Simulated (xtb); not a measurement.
**GFN0-xTB run of CH7BrOSi2 (SMILES C[SiH](Br)[SiH2]O)**

Aim: the energy change on altering one bond length of CH7BrOSi2 at GFN0-xTB, from 2 runs. 

The results are computed with xtb 6.7.1.

17 further runs of the same task are left out: 17 set aside as unsound or not needed.

## 1. Starting point

CH7BrOSi2: 12 atoms, total charge 0, spin state singlet. As SMILES, `C[SiH](Br)[SiH2]O`. Geometry: relaxed at GFN2-xTB. This is one conformer, not always the lowest.

Bond lengths: C1–Si2 1.905 Å, Si2–Br3 2.254 Å, Si2–Si4 2.311 Å, Si4–O5 1.627 Å, C1–H6 1.088 Å, C1–H7 1.088 Å, C1–H8 1.087 Å, Si2–H9 1.468 Å, Si4–H10 1.457 Å, Si4–H11 1.469 Å, O5–H12 0.952 Å. Some angles: C1–Si2–Br3 104.6°, C1–Si2–Si4 115.1°, Br3–Si2–Si4 108.6°, Si2–Si4–O5 108.8°, C1–Si2–H9 107.4°, Br3–Si2–H9 101.2°, Si4–Si2–H9 118.3°, Si2–C1–H6 111.5°, Si2–C1–H7 111.4°, Si2–C1–H8 111.1°.

## 2. Energy and gradient at GFN0-xTB

File coord:

```
$coord
     -2.446137084761     -0.784595389683      2.396588465773  c
      0.962078467308      0.021164932596      1.563408217425  si
      3.251954098824     -3.185416841975      3.180598040358  br
      1.801797168047      0.319231434233     -2.711190071001  si
      0.186534865762      2.660318643726     -3.878927432452  o
     -2.679461569368     -1.079033617161      4.417140330007  h
     -3.061772061641     -2.505587868641      1.453388362450  h
     -3.722533698378      0.725239092109      1.836284669821  h
      1.741420418365      2.117740478823      3.204125130609  h
      4.377512773173      1.118188742464     -3.264180626850  h
      1.181645745728     -2.026806857706     -4.057846701931  h
     -1.593039123060      2.619557251217     -4.139388384209  h
$end
```

Run with:

```sh
$ xtb --grad --gfn 0 -- coord | tee run.log
```

The log of the run:

```text
* xtb version 6.7.1
[...]
          :  # basis functions                  52          :
[...]
          :  # electrons                        32          :
[...]
 Zeroth order Hamiltonian       ...        0 min,  0.001 sec (  9.634%)
[...]
         ::                     SUMMARY                     ::
         :::::::::::::::::::::::::::::::::::::::::::::::::::::
         :: total energy             -16.579714108745 Eh    ::
         :: gradient norm              0.029317425150 Eh/a0 ::
         :: HOMO-LUMO gap              3.387132238078 eV    ::
         ::.................................................::
         :: H0 energy                -16.584142765233 Eh    ::
         :: repulsion energy           0.157131782480 Eh    ::
         :: electrostat energy        -0.149192919394 Eh    ::
         :: -> Gsolv                   0.000000000000 Eh    ::
         ::    -> Gsasa                0.000000000000 Eh    ::
         ::    -> Gshift               0.000000000000 Eh    ::
         :: dispersion energy         -0.003510206598 Eh    ::
         :: short-range corr.         -0.000000000000 Eh    ::
         :: add. restraining           0.000000000000 Eh    ::
         :: total charge              -0.000000000000 e     ::
         :::::::::::::::::::::::::::::::::::::::::::::::::::::
[...]
        16        2.0000           -0.3821630             -10.3992 (HOMO)
        17                         -0.2576882              -7.0121 (LUMO)
[...]
     #   Z          covCN         q      C6AA      α(0)
     1   6 c        3.649    -0.676    42.769     9.498
     2  14 si       3.560     0.467   139.874    21.970
     3  35 br       0.828    -0.328   189.544    22.212
     4  14 si       3.553     0.533   137.723    21.810
     5   8 o        1.576    -0.742    28.691     7.242
     6   1 h        0.925     0.210     1.050     1.602
     7   1 h        0.925     0.193     1.135     1.666
     8   1 h        0.925     0.186     1.175     1.695
     9   1 h        0.917    -0.060     4.342     3.259
    10   1 h        0.920    -0.050     4.101     3.167
    11   1 h        0.917    -0.079     4.874     3.453
    12   1 h        0.808     0.347     0.595     1.211
[...]
          | TOTAL ENERGY              -16.579714108745 Eh   |
          | GRADIENT NORM               0.029317425150 Eh/α |
          | HOMO-LUMO GAP               3.387132238078 eV   |
           -------------------------------------------------
[...]
```

Standard error:

```text
normal termination of xtb
```

Wall time 0.067 s (1 thread of Intel Xeon Platinum 8259CL at 2.50GHz (Skylake/Cascade Lake), shared host).

## 3. The distorted shape, same level

File coord:

```
$coord angs
    -1.2574010    -0.3684500     0.9474710  C
     0.5461490     0.0579400     0.5065710  Si
     1.7578990    -1.6389100     1.3623510  Br
     0.9905090     0.2156700    -1.7554490  Si
     0.1357490     1.4545200    -2.3733890  O
    -1.4179100    -0.5710000     2.3374500  H
    -1.5831810    -1.2791600     0.4483510  H
    -1.9328410     0.4305200     0.6509710  H
     0.9585590     1.1674000     1.3748010  H
     2.3535190     0.6384600    -2.0480790  H
     0.6623390    -1.0258000    -2.4680690  H
    -0.8059610     1.4329500    -2.5112190  H
$end
```

Run with:

```sh
$ xtb coord --grad --json --gfn 0 > out.txt 2> xtb.err
```

The log of the run:

```text
* xtb version 6.7.1
[...]
          :  # basis functions                  52          :
[...]
          :  # electrons                        32          :
[...]
 Zeroth order Hamiltonian       ...        0 min,  0.001 sec (  9.731%)
[...]
         ::                     SUMMARY                     ::
         :::::::::::::::::::::::::::::::::::::::::::::::::::::
         :: total energy             -16.548810051974 Eh    ::
         :: gradient norm              0.090719899823 Eh/a0 ::
         :: HOMO-LUMO gap              3.386414125031 eV    ::
         ::.................................................::
         :: H0 energy                -16.534724910029 Eh    ::
         :: repulsion energy           0.139196811741 Eh    ::
         :: electrostat energy        -0.149617342622 Eh    ::
         :: -> Gsolv                   0.000000000000 Eh    ::
         ::    -> Gsasa                0.000000000000 Eh    ::
         ::    -> Gshift               0.000000000000 Eh    ::
         :: dispersion energy         -0.003664611064 Eh    ::
         :: short-range corr.         -0.000000000000 Eh    ::
         :: add. restraining           0.000000000000 Eh    ::
         :: total charge               0.000000000000 e     ::
         :::::::::::::::::::::::::::::::::::::::::::::::::::::
[...]
        16        2.0000           -0.3829135             -10.4196 (HOMO)
        17                         -0.2584650              -7.0332 (LUMO)
[...]
     #   Z          covCN         q      C6AA      α(0)
     1   6 C        3.225    -0.611    49.750    11.435
     2  14 Si       3.560     0.465   139.933    21.975
     3  35 Br       0.828    -0.326   189.491    22.209
     4  14 Si       3.553     0.532   137.748    21.812
     5   8 O        1.576    -0.742    28.686     7.241
     6   1 H        0.501     0.146     2.172     2.518
     7   1 H        0.925     0.192     1.140     1.670
     8   1 H        0.925     0.185     1.181     1.699
     9   1 H        0.917    -0.058     4.292     3.240
    10   1 H        0.920    -0.050     4.088     3.162
    11   1 H        0.917    -0.079     4.872     3.452
    12   1 H        0.808     0.347     0.595     1.212
[...]
          | TOTAL ENERGY              -16.548810051974 Eh   |
          | GRADIENT NORM               0.090719899823 Eh/α |
          | HOMO-LUMO GAP               3.386414125031 eV   |
           -------------------------------------------------
[...]
```

Standard error:

```text
normal termination of xtb
```

Wall time 0.067 s (1 thread of Intel Xeon Platinum 8259CL at 2.50GHz (Skylake/Cascade Lake), shared host).

## 4. Outcome

At GFN0-xTB:

| quantity | value |
| --- | --- |
| first shape: total energy | -16.57971 Eh |
| first shape: dipole moment | 3.93 D |
| first shape: HOMO energy | -10.40 eV |
| first shape: LUMO energy | -7.01 eV |
| first shape: HOMO–LUMO gap | 3.39 eV |
| first shape: dispersion energy | -9.22 kJ/mol |
| first shape: largest force on an atom | 1.039 eV/Å |
| first shape: mean polarisability (D4 model) | 98.8 bohr³ |
| distorted shape: total energy | -16.54881 Eh |
| distorted shape: dipole moment | 4.21 D |
| distorted shape: HOMO energy | -10.42 eV |
| distorted shape: LUMO energy | -7.03 eV |
| distorted shape: HOMO–LUMO gap | 3.39 eV |
| distorted shape: dispersion energy | -9.62 kJ/mol |
| distorted shape: largest force on an atom | 3.539 eV/Å |
| distorted shape: mean polarisability (D4 model) | 101.6 bohr³ |
| energy change with the C1–H6 bond stretched from 1.088 to 1.414 Å | 0.841 eV |

What this shows: With the C1–H6 bond stretched from 1.088 to 1.414 Å the energy rises by 0.84 eV (81.1 kJ/mol). The first shape isn't relaxed at this level, so the change isn't measured from a minimum. The largest force (first shape) is 1.04 eV/Å: the shape isn't a stationary point for this species at this level.
